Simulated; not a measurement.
# SnAs: response to uniaxial strain along c

An exercise on one series of results from a longer session: the logs are not shown, and one member is left open.

The COD entry's cell or inner coordinates are ideal or old and differ from later refinements, so a difference from it is no clean test against experiment.

Computed with an electronic-structure code (DFT PBE, scalar-relativistic, plane waves, PAW, unless a step's input says otherwise).

## The system as given

Symmetry: Fm-3m, No. 225, cubic system. The conventional cell has a = 5.802 Å, b = 5.802 Å, c = 5.802 Å, α = 90.00°, β = 90.00°, γ = 90.00°. Around Sn (site symmetry m-3m) lie 6 As at 2.90 Å. As (site symmetry m-3m) has 6 Sn at 2.90 Å as nearest neighbours.

As a file:

```cif
data_structure
_symmetry_space_group_name_H-M 'Fm-3m'
_symmetry_Int_Tables_number 225
_cell_length_a 5.8025
_cell_length_b 5.8025
_cell_length_c 5.8025
_cell_angle_alpha 90.000
_cell_angle_beta 90.000
_cell_angle_gamma 90.000
_cell_volume 195.36
loop_
_atom_site_label
_atom_site_type_symbol
_atom_site_symmetry_multiplicity
_atom_site_Wyckoff_symbol
_atom_site_fract_x
_atom_site_fract_y
_atom_site_fract_z
_atom_site_occupancy
Sn1 Sn 4 a 0.00000 0.00000 0.00000 1
As1 As 4 b 0.00000 0.50000 0.00000 1
```

The unstrained cell was computed beforehand with the same settings: E(σ→0) = -21760.9323 eV for 4 atoms, gap none (metal).

The first run:

Contents of input.yaml:

```yaml
crystal:
  lattice:
    - [2.9121181584, 2.9121181584, 0.0]
    - [-2.9121181584, 2.9121181584, 0.0]
    - [0.0, 0.0, 5.7154398725]
  atoms:
    - { symbol: Sn, position: [0.0, 0.0, 0.0] }
    - { symbol: Sn, position: [0.5, 0.5, 0.5] }
    - { symbol: As, position: [0.5, 0.5, 0.0] }
    - { symbol: As, position: [0.0, 0.0, 0.5] }
basis:
  ecutwfc: 420
kpoints:
  mp_grid: { grid: [10, 10, 8] }
hamiltonian:
  xc: pbe
scf:
  occupations: { method: gaussian, width: 0.1 }
output:
  forces: true
  stress: true
  eigenvalues: true
relax:
  adjacent_minimum: "off"
  f_tol: 0.008
  max_steps: 40
  cell: { stress_tol: 0.015, fix: [c, angles] }
```

On the command line:

```
dft run input.yaml --threads 1 --pin off --max-ram 1331MiB --backend cpu --events-out ev --progress --plain --runs-dir out
```

Among the steps run: Strain -1.5 %; At +1.5 %; The cell strained by -3.0 %; Strain +3.0 %; The cell strained by -4.5 %; Strain +4.5 %.

One table of the session follows, with a row left open; its other results are not shown here.

| strain (%) | ΔE (meV/atom) | a (Å) | b (Å) | c (Å) |
| --- | --- | --- | --- | --- |
| -4.5 | 27.3 | 4.130 | 4.130 | 5.541 |
| -3.0 | ? | ? | ? | ? |
| -1.5 | 2.7 | 4.112 | 4.112 | 5.715 |
| +0.0 | 0.0 | 4.103 | 4.103 | 5.802 |
| +1.5 | 2.2 | 4.097 | 4.097 | 5.890 |
| +3.0 | 8.3 | 4.089 | 4.089 | 5.977 |
| +4.5 | 17.5 | 4.078 | 4.078 | 6.064 |

Q: Estimate the row for strain (%) = -3.0 from the others.

Worked estimate for «ΔE (meV/atom)». A straight line through the neighbours (-4.5, 27.3) and (-1.5, 2.7) gives 27.3 + (2.7 − 27.3) × (-3.0 + 4.5) / (-1.5 + 4.5) = 15.0; a parabola fitted to 3 rows on both sides gives 11.8.

**Answer.** ΔE (meV/atom): 11.4; a (Å): 4.120; b (Å): 4.120; c (Å): 5.628. In «ΔE (meV/atom)» the line misses by +3.6 and the parabola by +0.4.

ΔE is over the unstrained cell. Stress in GPa, positive in compression, on the Cartesian axes of the input. 

Wall time of the runs with 4 atoms in the input, where recorded: PBE single point, 24 s; PBE cell relaxation (6 runs), 97 s to 2 min each. They ran on one thread (processor not recorded). The times give a sense of scale, and aren't a controlled comparison. The program was a development build.
